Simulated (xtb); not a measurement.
**CH6GeO2 (SMILES C[O][GeH2][OH]): GFN2-xTB**

Aim: a structure relaxation of CH6GeO2. 

Program for the calculation: xtb 6.7.1.

8 further runs of the same task are left out: 8 set aside as unsound or not needed.

### 1 Starting point

CH6GeO2: 10 atoms, total charge 0, spin state singlet. SMILES: `C[O][GeH2][OH]`. Geometry: relaxed at PBE0-D4/def2-TZVP. This is one conformer, not always the lowest. The run starts from this shape.

Bond lengths: C1–O2 1.407 Å, O2–Ge3 1.776 Å, Ge3–O4 1.764 Å, C1–H5 1.098 Å, C1–H6 1.092 Å, C1–H7 1.099 Å, Ge3–H8 1.545 Å, Ge3–H9 1.534 Å, O4–H10 0.960 Å. Some angles: C1–O2–Ge3 119.4°, O2–Ge3–O4 105.5°, O2–C1–H5 112.0°, O2–C1–H6 108.1°, O2–C1–H7 112.4°, O2–Ge3–H8 107.2°, O2–Ge3–H9 112.1°, O4–Ge3–H8 112.5°, O4–Ge3–H9 105.5°, Ge3–O4–H10 112.2°.

### 2 A geometry optimisation at GFN2-xTB

Input file start.xyz:

```xyz
10

C     -0.63480000     1.50650000     0.01530000
O     -0.12450000     0.39630000    -0.68160000
Ge     0.17450000    -1.11930000     0.19360000
O      1.25310000    -2.05590000    -0.84200000
H     -1.69280000     1.37750000     0.27740000
H     -0.55250000     2.38160000    -0.63350000
H     -0.07610000     1.71460000     0.93820000
H      0.82690000    -0.74610000     1.54310000
H     -1.09740000    -1.96500000     0.33370000
H      2.00670000    -1.54130000    -1.14140000
```

On the command line:

```bash
$ xtb start.xyz --opt vtight --gfn 2 -P 1 > out.txt
```

The log of the run:

```text
* xtb version 6.7.1
[...]
          :  # basis functions                  28          :
[...]
          :  # electrons                        26          :
[...]
          :  Hamiltonian                  GFN2-xTB          :
[...]
          :  net charge                          0          :
          :  unpaired electrons                  0          :
[...]
   *** convergence criteria satisfied after 11 iterations ***
[...]
   *** GEOMETRY OPTIMIZATION CONVERGED AFTER 28 ITERATIONS ***
[...]
   *** convergence criteria satisfied after 3 iterations ***
[...]
         ::                     SUMMARY                     ::
         :::::::::::::::::::::::::::::::::::::::::::::::::::::
         :: total energy             -15.292066603282 Eh    ::
         :: gradient norm              0.000098077177 Eh/a0 ::
         :: HOMO-LUMO gap              8.346624316098 eV    ::
         ::.................................................::
         :: SCC energy               -15.387886850899 Eh    ::
         :: -> isotropic ES            0.036801725093 Eh    ::
         :: -> anisotropic ES         -0.001310251238 Eh    ::
         :: -> anisotropic XC          0.001434022887 Eh    ::
         :: -> dispersion             -0.004419437090 Eh    ::
         :: repulsion energy           0.095820247617 Eh    ::
         :: add. restraining           0.000000000000 Eh    ::
         :: total charge              -0.000000000000 e     ::
         :::::::::::::::::::::::::::::::::::::::::::::::::::::
[...]
        13        2.0000           -0.4200549             -11.4303 (HOMO)
        14                         -0.1133221              -3.0837 (LUMO)
[...]
     #   Z          covCN         q      C6AA      α(0)
     1   6 C        3.663     0.047    20.042     6.422
     2   8 O        1.630    -0.358    20.066     6.046
     3  32 Ge       3.486     0.304   168.286    23.433
     4   8 O        1.588    -0.447    21.828     6.305
     5   1 H        0.924     0.033     2.550     2.497
     6   1 H        0.924     0.050     2.321     2.383
     7   1 H        0.924     0.032     2.552     2.498
     8   1 H        0.936     0.003     3.010     2.713
     9   1 H        0.936     0.003     3.011     2.713
    10   1 H        0.817     0.334     0.625     1.241
[...]
     #   Z sym  total        # sym  WBO       # sym  WBO       # sym  WBO
 ---------------------------------------------------------------------------
     1   6 C    3.950 --     7 H    0.986     5 H    0.986     2 O    0.986
                             6 H    0.980
     2   8 O    2.268 --     3 Ge   1.108     1 C    0.986
     3  32 Ge   3.939 --     4 O    1.205     2 O    1.108     8 H    0.797
                             9 H    0.797
     4   8 O    2.220 --     3 Ge   1.205    10 H    0.859
     5   1 H    0.999 --     1 C    0.986
     6   1 H    0.998 --     1 C    0.980
     7   1 H    0.999 --     1 C    0.986
     8   1 H    1.000 --     3 Ge   0.797
     9   1 H    1.000 --     3 Ge   0.797
    10   1 H    0.888 --     4 O    0.859
 ---------------------------------------------------------------------------
[...]
molecular dipole:
                 x           y           z       tot (Debye)
 q only:       -0.275       0.345       0.177
   full:       -0.354       0.616       0.126       1.835
molecular quadrupole (traceless):
[...]
          | TOTAL ENERGY              -15.292066603282 Eh   |
          | GRADIENT NORM               0.000098077177 Eh/α |
          | HOMO-LUMO GAP               8.346624316098 eV   |
           -------------------------------------------------
[...]
```

Standard error:

```text
normal termination of xtb
```

It also wrote xtbopt.xyz:

```text
10
 energy: -15.292066603282 gnorm: 0.000098077177 xtb: 6.7.1
C           -0.62989522475527        1.52533147683624       -0.01280757891577
O            0.13953387446716        0.42205433454798       -0.43675948800157
Ge           0.25924379301683       -1.15806218695491        0.33293476781996
O            1.35352750747487       -1.96698561625502       -0.71932084349478
H           -1.69577076937557        1.28927439395221       -0.00354936045099
H           -0.44969088465307        2.33131843707554       -0.72566391501676
H           -0.33587982978882        1.85890726286362        0.98423691186199
H            0.86424812818560       -1.05209022282533        1.70903966686648
H           -1.06861064313802       -1.87085216142073        0.32960810647260
H            1.64639404856625       -1.42999571781964       -1.45491826714121
```

Run time: 0.14 s. Hardware: 1 thread of Intel Xeon at 2.70GHz, shared host.

Step by step:

```csv
step,energy from the first frame kept (eV)
0,0.0000
2,-0.0664
4,-0.0801
6,-0.0856
8,-0.0894
10,-0.0909
12,-0.0915
14,-0.0926
16,-0.0938
18,-0.0943
20,-0.0945
22,-0.0946
24,-0.0946
26,-0.0946
27,-0.0946
```

After the run. Bond lengths: C1–O2 1.410 Å, O2–Ge3 1.762 Å, Ge3–O4 1.720 Å, C1–H5 1.092 Å, C1–H6 1.091 Å, C1–H7 1.092 Å, Ge3–H8 1.507 Å, Ge3–H9 1.507 Å, O4–H10 0.957 Å. Some angles: C1–O2–Ge3 127.4°, O2–Ge3–O4 101.4°, O2–C1–H5 111.5°, O2–C1–H6 106.9°, O2–C1–H7 111.5°, O2–Ge3–H8 111.3°, O2–Ge3–H9 111.3°, O4–Ge3–H8 109.6°, O4–Ge3–H9 109.7°, Ge3–O4–H10 113.6°.

### 3 Outcome

Level: GFN2-xTB.

```
                      quantity          value
       total energy at the end   -15.29207 Eh
                 dipole moment         1.83 D
                   HOMO energy      -11.43 eV
                   LUMO energy       -3.08 eV
                 HOMO–LUMO gap        8.35 eV
             dispersion energy  -11.60 kJ/mol
mean polarisability (D4 model)     56.3 bohr³
```

What this shows: At the final geometry: Bond lengths: C1–O2 1.410 Å, O2–Ge3 1.762 Å, Ge3–O4 1.720 Å, C1–H5 1.092 Å, C1–H6 1.091 Å, C1–H7 1.092 Å, Ge3–H8 1.507 Å, Ge3–H9 1.507 Å, O4–H10 0.957 Å. Some angles: C1–O2–Ge3 127.4°, O2–Ge3–O4 101.4°, O2–C1–H5 111.5°, O2–C1–H6 106.9°, O2–C1–H7 111.5°, O2–Ge3–H8 111.3°, O2–Ge3–H9 111.3°, O4–Ge3–H8 109.6°, O4–Ge3–H9 109.7°, Ge3–O4–H10 113.6°. The optimisation took 28 steps and changed the energy by -0.095 eV.
